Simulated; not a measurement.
# GeH6Si2: harmonic frequencies at the relaxed geometry from a Python script

At which frequencies does GeH6Si2 vibrate? A script is to give harmonic frequencies at the relaxed geometry; the system is GeH6Si2.

Computed with an electronic-structure code through its Python package. Level of theory: B3LYP/def2-SVP.

## 1. The structure

Bond lengths: Si1–Si2 2.340 Å, Si1–Ge3 2.420 Å, Si2–Ge3 2.478 Å, Si1–H4 1.475 Å, Si1–H5 1.473 Å, Si2–H6 1.468 Å, Si2–H7 1.467 Å, Ge3–H8 1.548 Å, Ge3–H9 1.548 Å. Angles (14 of 18 angles, heavy atoms first): Si1–Si2–Ge3 60.2°, Si2–Si1–Ge3 62.7°, Si1–Ge3–Si2 57.1°, Si1–Si2–H6 128.5°, Si1–Si2–H7 127.5°, Ge3–Si2–H6 102.9°, Ge3–Si2–H7 102.6°, Si2–Si1–H4 104.9°, Si2–Si1–H5 104.9°, Ge3–Si1–H4 129.2°, Ge3–Si1–H5 127.8°, Si1–Ge3–H8 97.2°, Si1–Ge3–H9 97.1°, Si2–Ge3–H8 127.5°.

No structure file is read: the coordinates are typed or built in the script.

## 2. The script

The input, freq_geh6si2.py:

```python
"""Vibrations and zero-point energy of GeH6Si2."""

import itertools

import dft as az
from ase import Atoms
from ase.data import atomic_numbers, covalent_radii
from ase.thermochemistry import IdealGasThermo
import numpy as np

BASIS_SET = "def2-SVP"
FUNCTIONAL = "B3LYP"


def main() -> None:
    geometry_ang = [
        ("Si", (-1.09009, -0.06991, -0.69365)),
        ("Si", (0.95902, 1.00931, -0.36139)),
        ("Ge", (0.303, -0.86953, 1.11587)),
        ("H", (-1.0855, -0.46099, -2.11543)),
        ("H", (-2.09621, 1.00496, -0.65119)),
        ("H", (1.28586, 2.07619, 0.59241)),
        ("H", (2.27825, 0.58849, -0.84652)),
        ("H", (0.24356, -2.37413, 0.75661)),
        ("H", (-0.7979, -0.90438, 2.2033)),
    ]
    geh6si2 = az.Crystal.molecule()
    for symbol, xyz in geometry_ang:
        geh6si2 = geh6si2.atom(symbol, xyz)

    model = geh6si2.calculation().basis(gaussian=BASIS_SET).functional(FUNCTIONAL)
    symbols = [site.symbol for site in geh6si2.cartesian_sites]
    start = np.array([site.position_ang for site in geh6si2.cartesian_sites], dtype=float)
    def progress(event):
        if event["event"] == "relax_step":
            row = event["data"]
            print(f"step {row['step']:3d}  E = {row['lagrangian_ev']:.6f} eV  largest force component {row['allowed_force_max_ev_ang']:.4f} eV/A")


    r = model.relax(force_tolerance=0.003, max_steps=100).session().plan().execute(on_event=progress).report
    end = np.array(r["positions_ang"])

    # pairs closer than 1.2 times the sum of covalent radii, before or after
    radius = [covalent_radii[atomic_numbers[s]] for s in symbols]
    span = lambda where, i, j: np.linalg.norm(where[i] - where[j])
    bonded = [(i, j) for i, j in itertools.combinations(range(len(symbols)), 2) if min(span(start, i, j), span(end, i, j)) < 1.2 * (radius[i] + radius[j])]
    print("pair        before    after (A)")
    for i, j in bonded:
        print(f"{symbols[i]}{i}-{symbols[j]}{j}".ljust(10), f"{span(start, i, j):8.4f} {span(end, i, j):8.4f}")

    # frequencies need a stationary point, so they are taken at the relaxed geometry
    minimum = az.Crystal.molecule()
    for symbol, place in zip(symbols, end):
        minimum = minimum.atom(symbol, place.tolist())
    vibrating = minimum.calculation()
    vibrating = vibrating.basis(gaussian=BASIS_SET)
    vibrating = vibrating.functional(FUNCTIONAL).phonons(temperatures=(200, 600, 100))
    vib = vibrating.run().report["vibrations"]
    sums = vib["harmonic_sums"]
    modes = [m["omega_inv_cm"] for m in sums["modes_at_gamma"] if m["rigid_motion"] == "no"]
    for number, w in enumerate(modes, start=1):
        print(f"mode {number:2d} {w:9.1f} 1/cm {w / 8065.544 * 1000:8.2f} meV")
    print("imaginary modes:", sum(w < 0 for w in modes), " zero-point energy:", round(sums["zero_point_energy_ev"], 4), "eV")
    # rigid rotor and ideal gas, symmetry number taken as one
    gas = IdealGasThermo(vib_energies=[w / 8065.544 for w in modes if w > 0], geometry="linear" if len(modes) == 3 * len(symbols) - 5 else "nonlinear",
                         atoms=Atoms(symbols, positions=end), symmetrynumber=1, spin=0.0)
    print(f"H(298 K) - E = {gas.get_enthalpy(298.15, verbose=False):.4f} eV")
    print(f"S(298 K, 1 bar) = {96485.33 * gas.get_entropy(298.15, 1e5, verbose=False):.1f} J/(mol K) with symmetry number 1")

    # all hydrogen replaced by deuterium
    heavier = vibrating.phonons(masses={"H": 2.014102}).run().report["vibrations"]["harmonic_sums"]
    print("deuterated (1/cm):", " ".join(f"{m['omega_inv_cm']:.0f}" for m in heavier["modes_at_gamma"] if m["rigid_motion"] == "no"))
    print("zero-point energy falls by", round(sums["zero_point_energy_ev"] - heavier["zero_point_energy_ev"], 4), "eV")


if __name__ == "__main__":
    main()
```

## 3. Running it

Command:

```sh
python freq_geh6si2.py
```

The log of the run:

```text
step   1  E = -72359.722242 eV  largest force component 0.6570 eV/A
step   2  E = -72360.127657 eV  largest force component 0.6460 eV/A
step   3  E = -72360.357784 eV  largest force component 0.2590 eV/A
step   4  E = -72360.348367 eV  largest force component 0.3512 eV/A
step   5  E = -72360.387303 eV  largest force component 0.0537 eV/A
step   6  E = -72360.388184 eV  largest force component 0.0172 eV/A
step   7  E = -72360.388274 eV  largest force component 0.0025 eV/A
pair        before    after (A)
Si0-Si1      2.3397   2.3513
Si0-Ge2      2.4196   2.4034
Si0-H3       1.4746   1.4898
Si0-H4       1.4729   1.4898
Si1-Ge2      2.4784   2.4034
Si1-H5       1.4679   1.4898
Si1-H6       1.4672   1.4898
Ge2-H7       1.5480   1.5380
Ge2-H8       1.5478   1.5380
mode  1     205.4 1/cm    25.46 meV
mode  2     251.5 1/cm    31.19 meV
mode  3     303.2 1/cm    37.59 meV
mode  4     305.9 1/cm    37.92 meV
mode  5     342.2 1/cm    42.42 meV
mode  6     371.9 1/cm    46.11 meV
mode  7     455.0 1/cm    56.41 meV
mode  8     571.7 1/cm    70.88 meV
mode  9     588.9 1/cm    73.01 meV
mode 10     600.7 1/cm    74.48 meV
mode 11     648.9 1/cm    80.46 meV
mode 12     652.6 1/cm    80.92 meV
mode 13     825.4 1/cm   102.34 meV
mode 14     893.6 1/cm   110.79 meV
mode 15     895.7 1/cm   111.06 meV
mode 16    2117.2 1/cm   262.50 meV
mode 17    2140.5 1/cm   265.38 meV
mode 18    2209.5 1/cm   273.94 meV
mode 19    2210.3 1/cm   274.05 meV
mode 20    2231.6 1/cm   276.68 meV
mode 21    2239.3 1/cm   277.63 meV
imaginary modes: 0  zero-point energy: 1.3056 eV
H(298 K) - E = 1.5114 eV
S(298 K, 1 bar) = 333.3 J/(mol K) with symmetry number 1
deuterated (1/cm): 147 180 244 259 293 313 422 428 438 444 464 487 590 647 660 1504 1528 1579 1581 1615 1621
zero-point energy falls by 0.3482 eV
```

Run time: 4.9 min. Hardware: 1 thread of Arm Neoverse V2, shared host; peak memory 0.35 GiB.

## 4. The engine's runs

From the records of these 3 runs:

```
run  kind of run  energy from run 1 (eV)  SCF cycles in all  CPU time (s)
  1   relaxation                  0.0000                 64            28
  2      phonons                  0.0000                294           130
  3      phonons                  0.0000                294           130
```

## 5. How the relaxation of run 1 went

The steps of the relaxation:

```csv
step,energy from step 1 (eV),largest force component (eV/Å)
1,0.0000,0.6570
2,-0.4054,0.6460
3,-0.6355,0.2590
4,-0.6261,0.3512
5,-0.6651,0.0537
6,-0.6659,0.0172
7,-0.6660,0.0025
```

Step 1 is the start. Step 4 was tried and not accepted.

Before: Bond lengths: Si1–Si2 2.340 Å, Si1–Ge3 2.420 Å, Si2–Ge3 2.478 Å, Si1–H4 1.475 Å, Si1–H5 1.473 Å, Si2–H6 1.468 Å, Si2–H7 1.467 Å, Ge3–H8 1.548 Å, Ge3–H9 1.548 Å. Angles (14 of 18 angles, heavy atoms first): Si1–Si2–Ge3 60.2°, Si2–Si1–Ge3 62.7°, Si1–Ge3–Si2 57.1°, Si1–Si2–H6 128.5°, Si1–Si2–H7 127.5°, Ge3–Si2–H6 102.9°, Ge3–Si2–H7 102.6°, Si2–Si1–H4 104.9°, Si2–Si1–H5 104.9°, Ge3–Si1–H4 129.2°, Ge3–Si1–H5 127.8°, Si1–Ge3–H8 97.2°, Si1–Ge3–H9 97.1°, Si2–Ge3–H8 127.5°.

After: Bond lengths: Si1–Si2 2.351 Å, Si1–Ge3 2.403 Å, Si2–Ge3 2.403 Å, Si1–H4 1.490 Å, Si1–H5 1.490 Å, Si2–H6 1.490 Å, Si2–H7 1.490 Å, Ge3–H8 1.538 Å, Ge3–H9 1.538 Å. Angles (14 of 18 angles, heavy atoms first): Si1–Si2–Ge3 60.7°, Si2–Si1–Ge3 60.7°, Si1–Ge3–Si2 58.6°, Si1–Si2–H6 118.7°, Si1–Si2–H7 118.7°, Ge3–Si2–H6 118.7°, Ge3–Si2–H7 118.5°, Si2–Si1–H4 118.8°, Si2–Si1–H5 118.7°, Ge3–Si1–H4 118.7°, Ge3–Si1–H5 118.5°, Si1–Ge3–H8 118.9°, Si1–Ge3–H9 118.9°, Si2–Ge3–H8 118.8°.

## 6. Harmonic frequencies

Frequencies (cm⁻¹; negative: imaginary): 205, 252, 303, 306, 342, 372, 455, 572, 589, 601, 649, 653, 825, 894, 896, 2117, 2140, 2210, 2210, 2232, 2239.

## 7. Outcome

| quantity | value |
| --- | --- |
| runs compared | 3 |
| highest frequency | 2239 cm⁻¹ |
| imaginary modes | 0 |
| zero-point energy | 1.306 eV |

**Reading.** In CPU time, run 2 cost about 4.7 times as much as run 1. Run 1: After 5 moves the largest shift is 0.392 Å, of atom 3 (Ge). All frequencies are real, so the geometry is a minimum. The values are harmonic; measured fundamentals also hold anharmonic shifts, mostly downward for stretches. Caveats:
- The frequencies are harmonic and unscaled, in a modest basis.
- b3lyp holds the VWN-RPA fit, as in Gaussian; the form of ORCA and Turbomole is b3lyp5.
- The entropy takes a symmetry number of 1; a symmetric molecule's is lower by R ln(sigma).
